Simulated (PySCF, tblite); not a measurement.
# C10H14N2Se2, a complex of two parts: infrared bands, interaction energy, NMR shifts and electronic excitations, part 3 of 4

tblite 0.8.0 and PySCF 2.14.0. Atoms count from 0, parts from 1. The steps go on from the part before.

## 7. Counterpoise and decomposition: BP86-D3(BJ)/6-31G*

The job: settings as JSON, then the geometry in Å.

```
{"job": {"kind": "inter", "xc": "BP86", "basis": "6-31G*", "disp": "d3bj"}, "charge": 0, "multiplicity": 1, "parts": [{"atoms": "0-13", "charge": 0, "multiplicity": 1}, {"atoms": "14-27", "charge": 0, "multiplicity": 1}]}
C     -1.233616    -0.014546    -0.205145
C      0.183166    -0.317195     0.245489
C      0.850632     0.783502     1.072644
Se     2.596580     0.574332     0.169515
C      1.198827    -0.395799    -0.911873
C      1.567223    -1.710132    -1.306598
N      1.888472    -2.783729    -1.548895
H     -1.266456     0.916228    -0.770054
H     -1.608637    -0.817921    -0.836213
H     -1.889534     0.081394     0.657231
H      0.205970    -1.261812     0.798556
H      0.449046     1.776064     0.870600
H      0.895118     0.606601     2.144712
H      0.934186     0.226069    -1.771083
C      6.437427    -0.649380     0.620642
C      5.768419    -1.983472     0.903825
C      4.755783    -2.416178    -0.161765
Se     3.363258    -2.913339     1.146131
C      4.835938    -1.949235     2.132936
C      5.321225    -2.608455     3.295578
N      5.728776    -3.156571     4.215066
H      5.683848     0.127192     0.475476
H      7.080788    -0.360628     1.449727
H      7.042410    -0.714913    -0.281315
H      6.529876    -2.756989     1.042372
H      4.413468    -1.590522    -0.788792
H      5.051986    -3.256210    -0.786659
H      4.485780    -0.940572     2.372437
```

Method: BP86-D3(BJ)/6-31G* interaction energy, counterpoise and uncorrected, gas phase.

Log:

```text
part 1, own basis, geometry of the cluster
coarse grid: 55656 points
cycle   1  E = -2650.8955552958  dE = -1.410e-01  |g| = 5.744e-01  |ddm| = 3.936e+00
cycle   2  E = -2650.6072914750  dE =  2.883e-01  |g| = 1.216e+00  |ddm| = 1.831e+00
cycle   3  E = -2650.9400499775  dE = -3.328e-01  |g| = 3.955e-01  |ddm| = 1.411e+00
cycle   4  E = -2650.9754818153  dE = -3.543e-02  |g| = 7.910e-02  |ddm| = 3.630e-01
cycle   5  E = -2650.9769247484  dE = -1.443e-03  |g| = 3.950e-02  |ddm| = 1.609e-01
cycle   6  E = -2650.9773754125  dE = -4.507e-04  |g| = 1.054e-02  |ddm| = 5.592e-02
cycle   7  E = -2650.9773979147  dE = -2.250e-05  |g| = 2.327e-03  |ddm| = 1.144e-02
cycle   8  E = -2650.9773993670  dE = -1.452e-06  |g| = 5.861e-04  |ddm| = 3.427e-03
final grid: 117712 points
cycle   9  E = -2650.9773060865  dE =  1.323e-07  |g| = 1.013e-03  |ddm| = 3.226e-03
cycle  10  E = -2650.9773050856  dE =  1.001e-06  |g| = 2.028e-03  |ddm| = 3.702e-03
cycle  11  E = -2650.9773063834  dE = -1.298e-06  |g| = 1.923e-04  |ddm| = 2.570e-03
cycle  12  E = -2650.9773063904  dE = -7.020e-09  |g| = 3.266e-05  |ddm| = 2.298e-04
cycle  13  E = -2650.9773063907  dE = -3.233e-10  |g| = 7.774e-06  |ddm| = 4.894e-05
converged SCF energy = -2650.9773063907

part 2, own basis, geometry of the cluster
coarse grid: 55656 points
cycle   1  E = -2650.8956652782  dE = -1.482e-01  |g| = 5.734e-01  |ddm| = 3.941e+00
cycle   2  E = -2650.6080552906  dE =  2.876e-01  |g| = 1.215e+00  |ddm| = 1.834e+00
cycle   3  E = -2650.9403379890  dE = -3.323e-01  |g| = 3.926e-01  |ddm| = 1.411e+00
cycle   4  E = -2650.9752716117  dE = -3.493e-02  |g| = 7.877e-02  |ddm| = 3.617e-01
cycle   5  E = -2650.9766994840  dE = -1.428e-03  |g| = 3.918e-02  |ddm| = 1.608e-01
cycle   6  E = -2650.9771425365  dE = -4.431e-04  |g| = 1.056e-02  |ddm| = 5.609e-02
cycle   7  E = -2650.9771657064  dE = -2.317e-05  |g| = 2.326e-03  |ddm| = 1.152e-02
cycle   8  E = -2650.9771669958  dE = -1.289e-06  |g| = 6.092e-04  |ddm| = 3.554e-03
final grid: 117712 points
cycle   9  E = -2650.9770622349  dE =  2.032e-07  |g| = 1.098e-03  |ddm| = 2.992e-03
cycle  10  E = -2650.9770611081  dE =  1.127e-06  |g| = 2.232e-03  |ddm| = 4.102e-03
cycle  11  E = -2650.9770625516  dE = -1.444e-06  |g| = 1.997e-04  |ddm| = 2.846e-03
cycle  12  E = -2650.9770625591  dE = -7.447e-09  |g| = 4.507e-05  |ddm| = 2.397e-04
cycle  13  E = -2650.9770625596  dE = -5.239e-10  |g| = 1.671e-05  |ddm| = 5.803e-05
converged SCF energy = -2650.9770625596

part 1, own basis, relaxed alone
coarse grid: 55656 points
cycle   1  E = -2650.8963395301  dE = -1.526e-01  |g| = 5.736e-01  |ddm| = 3.939e+00
cycle   2  E = -2650.6089047684  dE =  2.874e-01  |g| = 1.215e+00  |ddm| = 1.836e+00
cycle   3  E = -2650.9411701105  dE = -3.323e-01  |g| = 3.920e-01  |ddm| = 1.416e+00
cycle   4  E = -2650.9759956489  dE = -3.483e-02  |g| = 7.883e-02  |ddm| = 3.612e-01
cycle   5  E = -2650.9774161388  dE = -1.420e-03  |g| = 3.997e-02  |ddm| = 1.604e-01
cycle   6  E = -2650.9778789048  dE = -4.628e-04  |g| = 1.061e-02  |ddm| = 5.644e-02
cycle   7  E = -2650.9779021719  dE = -2.327e-05  |g| = 2.349e-03  |ddm| = 1.150e-02
cycle   8  E = -2650.9779034098  dE = -1.238e-06  |g| = 5.690e-04  |ddm| = 3.376e-03
final grid: 117712 points
cycle   9  E = -2650.9779303949  dE =  8.281e-10  |g| = 9.914e-04  |ddm| = 2.965e-03
cycle  10  E = -2650.9779294563  dE =  9.385e-07  |g| = 1.981e-03  |ddm| = 3.525e-03
cycle  11  E = -2650.9779305402  dE = -1.084e-06  |g| = 2.118e-04  |ddm| = 2.484e-03
cycle  12  E = -2650.9779305481  dE = -7.915e-09  |g| = 6.899e-05  |ddm| = 2.569e-04
cycle  13  E = -2650.9779305492  dE = -1.082e-09  |g| = 1.681e-05  |ddm| = 6.717e-05
cycle  14  E = -2650.9779305492  dE = -6.276e-11  |g| = 5.723e-06  |ddm| = 2.244e-05
converged SCF energy = -2650.9779305492

part 2, own basis, relaxed alone: E = -2650.9779305492 (as before)

cluster
final grid: 235424 points
cycle   1  E = -5301.9486252117  dE = -8.184e-03  |g| = 6.294e-02  |ddm| = 7.580e-01
cycle   2  E = -5301.9442181196  dE =  4.407e-03  |g| = 1.408e-01  |ddm| = 2.840e-01
cycle   3  E = -5301.9496655462  dE = -5.447e-03  |g| = 3.186e-02  |ddm| = 1.823e-01
cycle   4  E = -5301.9498644980  dE = -1.990e-04  |g| = 1.156e-02  |ddm| = 3.581e-02
cycle   5  E = -5301.9498952393  dE = -3.074e-05  |g| = 2.149e-03  |ddm| = 1.178e-02
cycle   6  E = -5301.9498963353  dE = -1.096e-06  |g| = 8.038e-04  |ddm| = 3.428e-03
cycle   7  E = -5301.9498965062  dE = -1.709e-07  |g| = 2.521e-04  |ddm| = 1.118e-03
cycle   8  E = -5301.9498964815  dE =  2.471e-08  |g| = 1.641e-04  |ddm| = 3.651e-04
cycle   9  E = -5301.9498964872  dE = -5.702e-09  |g| = 5.344e-05  |ddm| = 1.741e-04
cycle  10  E = -5301.9498964878  dE = -6.239e-10  |g| = 1.198e-05  |ddm| = 6.180e-05
converged SCF energy = -5301.9498964878

part 1 in the basis of the cluster
final grid: 235424 points
cycle   1  E = -2650.9789382396  dE = -1.632e-03  |g| = 6.253e-03  |ddm| = 2.754e-01
cycle   2  E = -2650.9789253245  dE =  1.292e-05  |g| = 9.721e-03  |ddm| = 2.473e-02
cycle   3  E = -2650.9789436578  dE = -1.833e-05  |g| = 5.400e-03  |ddm| = 1.404e-02
cycle   4  E = -2650.9789500663  dE = -6.408e-06  |g| = 1.096e-03  |ddm| = 4.604e-03
cycle   5  E = -2650.9789502573  dE = -1.910e-07  |g| = 6.923e-04  |ddm| = 2.214e-03
cycle   6  E = -2650.9789504658  dE = -2.084e-07  |g| = 1.006e-04  |ddm| = 8.285e-04
cycle   7  E = -2650.9789504324  dE =  3.339e-08  |g| = 4.508e-05  |ddm| = 1.646e-04
cycle   8  E = -2650.9789504329  dE = -5.134e-10  |g| = 1.093e-05  |ddm| = 5.862e-05
converged SCF energy = -2650.9789504329

part 2 in the basis of the cluster
final grid: 235424 points
cycle   1  E = -2650.9778701382  dE = -8.069e-04  |g| = 2.432e-03  |ddm| = 2.103e-01
cycle   2  E = -2650.9778711749  dE = -1.037e-06  |g| = 2.127e-03  |ddm| = 1.287e-02
cycle   3  E = -2650.9778723948  dE = -1.220e-06  |g| = 5.711e-04  |ddm| = 4.550e-03
cycle   4  E = -2650.9778724747  dE = -7.997e-08  |g| = 5.222e-04  |ddm| = 1.252e-03
cycle   5  E = -2650.9778725416  dE = -6.690e-08  |g| = 1.537e-04  |ddm| = 6.412e-04
cycle   6  E = -2650.9778725461  dE = -4.448e-09  |g| = 6.535e-05  |ddm| = 1.787e-04
cycle   7  E = -2650.9778725471  dE = -1.005e-09  |g| = 1.098e-05  |ddm| = 6.795e-05
cycle   8  E = -2650.9778725471  dE = -3.183e-11  |g| = 4.730e-06  |ddm| = 1.645e-05
converged SCF energy = -2650.9778725471

Interaction energy (kcal/mol)
  counterpoise       -5.088
  uncorrected        -6.628
  dispersion part    -9.435
  deformation         0.866
  binding            -4.222

Decomposition of the uncorrected value (kcal/mol)
  electrostatic      -7.691
  Pauli              16.430
  orbital            -5.933
  dispersion         -9.435

Charge of each part in the cluster: 0.013 -0.013
```

It took 4 min on 1 thread of Intel Xeon Platinum 8259CL at 2.50GHz, shared host; peak memory 1.3 GiB.

In short: -5.09 kcal/mol with counterpoise, basis-set superposition error 1.54.

## 8. Counterpoise and decomposition: LDA/6-31G

Settings changed since step 7:

```diff
@@ -1,2 +1,2 @@
-{"job": {"kind": "inter", "xc": "BP86", "basis": "6-31G*", "disp": "d3bj"}, "charge": 0, "multiplicity": 1, "parts": [{"atoms": "0-13", "charge": 0, "multiplicity": 1}, {"atoms": "14-27", "charge": 0, "multiplicity": 1}]}
+{"job": {"kind": "inter", "xc": "LDA", "basis": "6-31G", "disp": "d3bj", "scf": {"max_cycle": 94}}, "charge": 0, "multiplicity": 1, "parts": [{"atoms": "0-13", "charge": 0, "multiplicity": 1}, {"atoms": "14-27", "charge": 0, "multiplicity": 1}]}
 C     -1.233616    -0.014546    -0.205145
```

Method: LDA/6-31G.

Log:

```text
NotImplementedError: no d3bj parameters for the functional LDA
```

Wall time 0.07 s (1 thread of Intel Xeon Platinum 8259CL at 2.50GHz, shared host).

Why it failed: The input was refused with the message shown. Cure: check the setting that the message names.

## 9. Counterpoise and decomposition: minimum 2 of the search, PBE0-D3(BJ)/def2-SVP

The job: settings as JSON, then the geometry in Å.

```
{"job": {"kind": "inter", "xc": "PBE0", "basis": "def2-SVP", "disp": "d3bj"}, "charge": 0, "multiplicity": 1, "parts": [{"atoms": "0-13", "charge": 0, "multiplicity": 1}, {"atoms": "14-27", "charge": 0, "multiplicity": 1}]}
C     -1.442875     0.104389    -0.088127
C     -0.008271    -0.151160     0.333772
C      0.717930     1.062531     0.917053
Se     2.417163     0.654382    -0.022127
C      0.942904    -0.454348    -0.841267
C      1.254051    -1.826678    -1.053967
N      1.493686    -2.936679    -1.200523
H     -1.495396     0.925135    -0.802234
H     -1.873059    -0.785959    -0.542080
H     -2.041530     0.369731     0.783995
H      0.021552    -0.976262     1.050799
H      0.315192     2.012442     0.562621
H      0.812346     1.071245     2.000212
H      0.634399     0.023085    -1.776195
C     -3.361759     2.721272     5.826493
C     -2.381915     2.770499     4.667925
C     -2.509269     3.998224     3.761537
Se    -2.241002     2.958378     2.098656
C     -2.612249     1.671973     3.609362
C     -1.734071     0.553530     3.657257
N     -0.995162    -0.321057     3.685692
H     -4.386173     2.810967     5.468363
H     -3.263475     1.781121     6.365779
H     -3.166006     3.536825     6.519206
H     -1.358599     2.691976     5.048292
H     -3.507789     4.433995     3.767828
H     -1.761644     4.774275     3.907146
H     -3.655710     1.349682     3.544865
```

Method: PBE0-D3(BJ)/def2-SVP interaction energy, counterpoise and uncorrected, gas phase.

Log:

```text
part 1, own basis, geometry of the cluster
coarse grid: 55656 points
cycle   1  E = -2649.9030099438  dE = -4.200e-02  |g| = 4.517e-01  |ddm| = 4.254e+00
cycle   2  E = -2649.7531702353  dE =  1.498e-01  |g| = 9.357e-01  |ddm| = 1.361e+00
cycle   3  E = -2649.9525295796  dE = -1.994e-01  |g| = 1.086e-01  |ddm| = 8.876e-01
cycle   4  E = -2649.9551115839  dE = -2.582e-03  |g| = 3.525e-02  |ddm| = 1.323e-01
cycle   5  E = -2649.9554009721  dE = -2.894e-04  |g| = 9.945e-03  |ddm| = 5.685e-02
cycle   6  E = -2649.9554296736  dE = -2.870e-05  |g| = 3.766e-03  |ddm| = 2.145e-02
cycle   7  E = -2649.9554327583  dE = -3.085e-06  |g| = 6.146e-04  |ddm| = 4.481e-03
final grid: 117712 points
cycle   8  E = -2649.9554575481  dE =  7.432e-09  |g| = 8.055e-04  |ddm| = 3.806e-03
cycle   9  E = -2649.9554572941  dE =  2.540e-07  |g| = 1.316e-03  |ddm| = 2.094e-03
cycle  10  E = -2649.9554576945  dE = -4.005e-07  |g| = 2.531e-04  |ddm| = 1.246e-03
cycle  11  E = -2649.9554577088  dE = -1.427e-08  |g| = 3.887e-05  |ddm| = 2.589e-04
cycle  12  E = -2649.9554577092  dE = -3.852e-10  |g| = 6.043e-06  |ddm| = 6.324e-05
converged SCF energy = -2649.9554577092

part 2, own basis, geometry of the cluster
coarse grid: 55656 points
cycle   1  E = -2649.9027530738  dE = -4.075e-02  |g| = 4.524e-01  |ddm| = 4.257e+00
cycle   2  E = -2649.7517222804  dE =  1.510e-01  |g| = 9.387e-01  |ddm| = 1.365e+00
cycle   3  E = -2649.9524879394  dE = -2.008e-01  |g| = 1.085e-01  |ddm| = 8.885e-01
cycle   4  E = -2649.9550666095  dE = -2.579e-03  |g| = 3.513e-02  |ddm| = 1.323e-01
cycle   5  E = -2649.9553539478  dE = -2.873e-04  |g| = 9.940e-03  |ddm| = 5.666e-02
cycle   6  E = -2649.9553826364  dE = -2.869e-05  |g| = 3.734e-03  |ddm| = 2.141e-02
cycle   7  E = -2649.9553856644  dE = -3.028e-06  |g| = 6.144e-04  |ddm| = 4.432e-03
final grid: 117712 points
cycle   8  E = -2649.9553894939  dE = -1.930e-09  |g| = 8.224e-04  |ddm| = 4.205e-03
cycle   9  E = -2649.9553892276  dE =  2.663e-07  |g| = 1.349e-03  |ddm| = 2.052e-03
cycle  10  E = -2649.9553896454  dE = -4.177e-07  |g| = 2.605e-04  |ddm| = 1.258e-03
cycle  11  E = -2649.9553896606  dE = -1.519e-08  |g| = 3.701e-05  |ddm| = 2.640e-04
cycle  12  E = -2649.9553896609  dE = -3.620e-10  |g| = 6.896e-06  |ddm| = 6.137e-05
converged SCF energy = -2649.9553896609

part 1, own basis, relaxed alone: E = -2649.9555669584 (as before)

part 2, own basis, relaxed alone: E = -2649.9555669584 (as before)

cluster
final grid: 235424 points
cycle   1  E = -5299.9130359157  dE = -4.208e-03  |g| = 2.668e-02  |ddm| = 6.176e-01
cycle   2  E = -5299.9129031001  dE =  1.328e-04  |g| = 3.688e-02  |ddm| = 1.075e-01
cycle   3  E = -5299.9132521611  dE = -3.491e-04  |g| = 9.653e-03  |ddm| = 5.162e-02
cycle   4  E = -5299.9132700068  dE = -1.785e-05  |g| = 3.541e-03  |ddm| = 1.139e-02
cycle   5  E = -5299.9132727672  dE = -2.760e-06  |g| = 9.264e-04  |ddm| = 4.173e-03
cycle   6  E = -5299.9132729631  dE = -1.959e-07  |g| = 2.093e-04  |ddm| = 1.597e-03
cycle   7  E = -5299.9132729741  dE = -1.099e-08  |g| = 6.495e-05  |ddm| = 3.588e-04
cycle   8  E = -5299.9132729752  dE = -1.072e-09  |g| = 1.745e-05  |ddm| = 1.155e-04
cycle   9  E = -5299.9132729752  dE = -5.548e-11  |g| = 9.906e-06  |ddm| = 3.046e-05
converged SCF energy = -5299.9132729752

part 1 in the basis of the cluster
final grid: 235424 points
cycle   1  E = -2649.9558149213  dE = -3.514e-04  |g| = 1.571e-03  |ddm| = 1.789e-01
cycle   2  E = -2649.9558166875  dE = -1.766e-06  |g| = 3.883e-04  |ddm| = 7.749e-03
cycle   3  E = -2649.9558167003  dE = -1.275e-08  |g| = 3.971e-04  |ddm| = 1.254e-03
cycle   4  E = -2649.9558167341  dE = -3.387e-08  |g| = 8.320e-05  |ddm| = 5.654e-04
cycle   5  E = -2649.9558167357  dE = -1.540e-09  |g| = 2.495e-05  |ddm| = 9.793e-05
cycle   6  E = -2649.9558167358  dE = -1.073e-10  |g| = 1.105e-05  |ddm| = 2.796e-05
converged SCF energy = -2649.9558167358

part 2 in the basis of the cluster
final grid: 235424 points
cycle   1  E = -2649.9571192389  dE = -1.726e-03  |g| = 5.773e-03  |ddm| = 4.121e-01
cycle   2  E = -2649.9571347018  dE = -1.546e-05  |g| = 4.646e-03  |ddm| = 3.133e-02
cycle   3  E = -2649.9571368092  dE = -2.107e-06  |g| = 3.647e-03  |ddm| = 7.322e-03
cycle   4  E = -2649.9571395709  dE = -2.762e-06  |g| = 9.224e-04  |ddm| = 3.363e-03
cycle   5  E = -2649.9571397624  dE = -1.915e-07  |g| = 2.676e-04  |ddm| = 1.484e-03
cycle   6  E = -2649.9571397819  dE = -1.947e-08  |g| = 3.027e-05  |ddm| = 3.873e-04
cycle   7  E = -2649.9571397820  dE = -1.546e-10  |g| = 7.641e-06  |ddm| = 4.616e-05
converged SCF energy = -2649.9571397820

Interaction energy (kcal/mol)
  counterpoise       -3.694
  uncorrected        -5.011
  dispersion part    -3.495
  deformation         0.176
  binding            -3.517

Decomposition of the uncorrected value (kcal/mol)
  electrostatic      -2.329
  Pauli               3.602
  orbital            -2.790
  dispersion         -3.495

Charge of each part in the cluster: -0.001 0.001
```

Run time: 4.3 min. Hardware: 1 thread of Intel Xeon Platinum 8259CL at 2.50GHz, shared host; peak memory 1.5 GiB.

In short: -3.69 kcal/mol with counterpoise, basis-set superposition error 1.32.

(Part 3 of 4 ends here.)
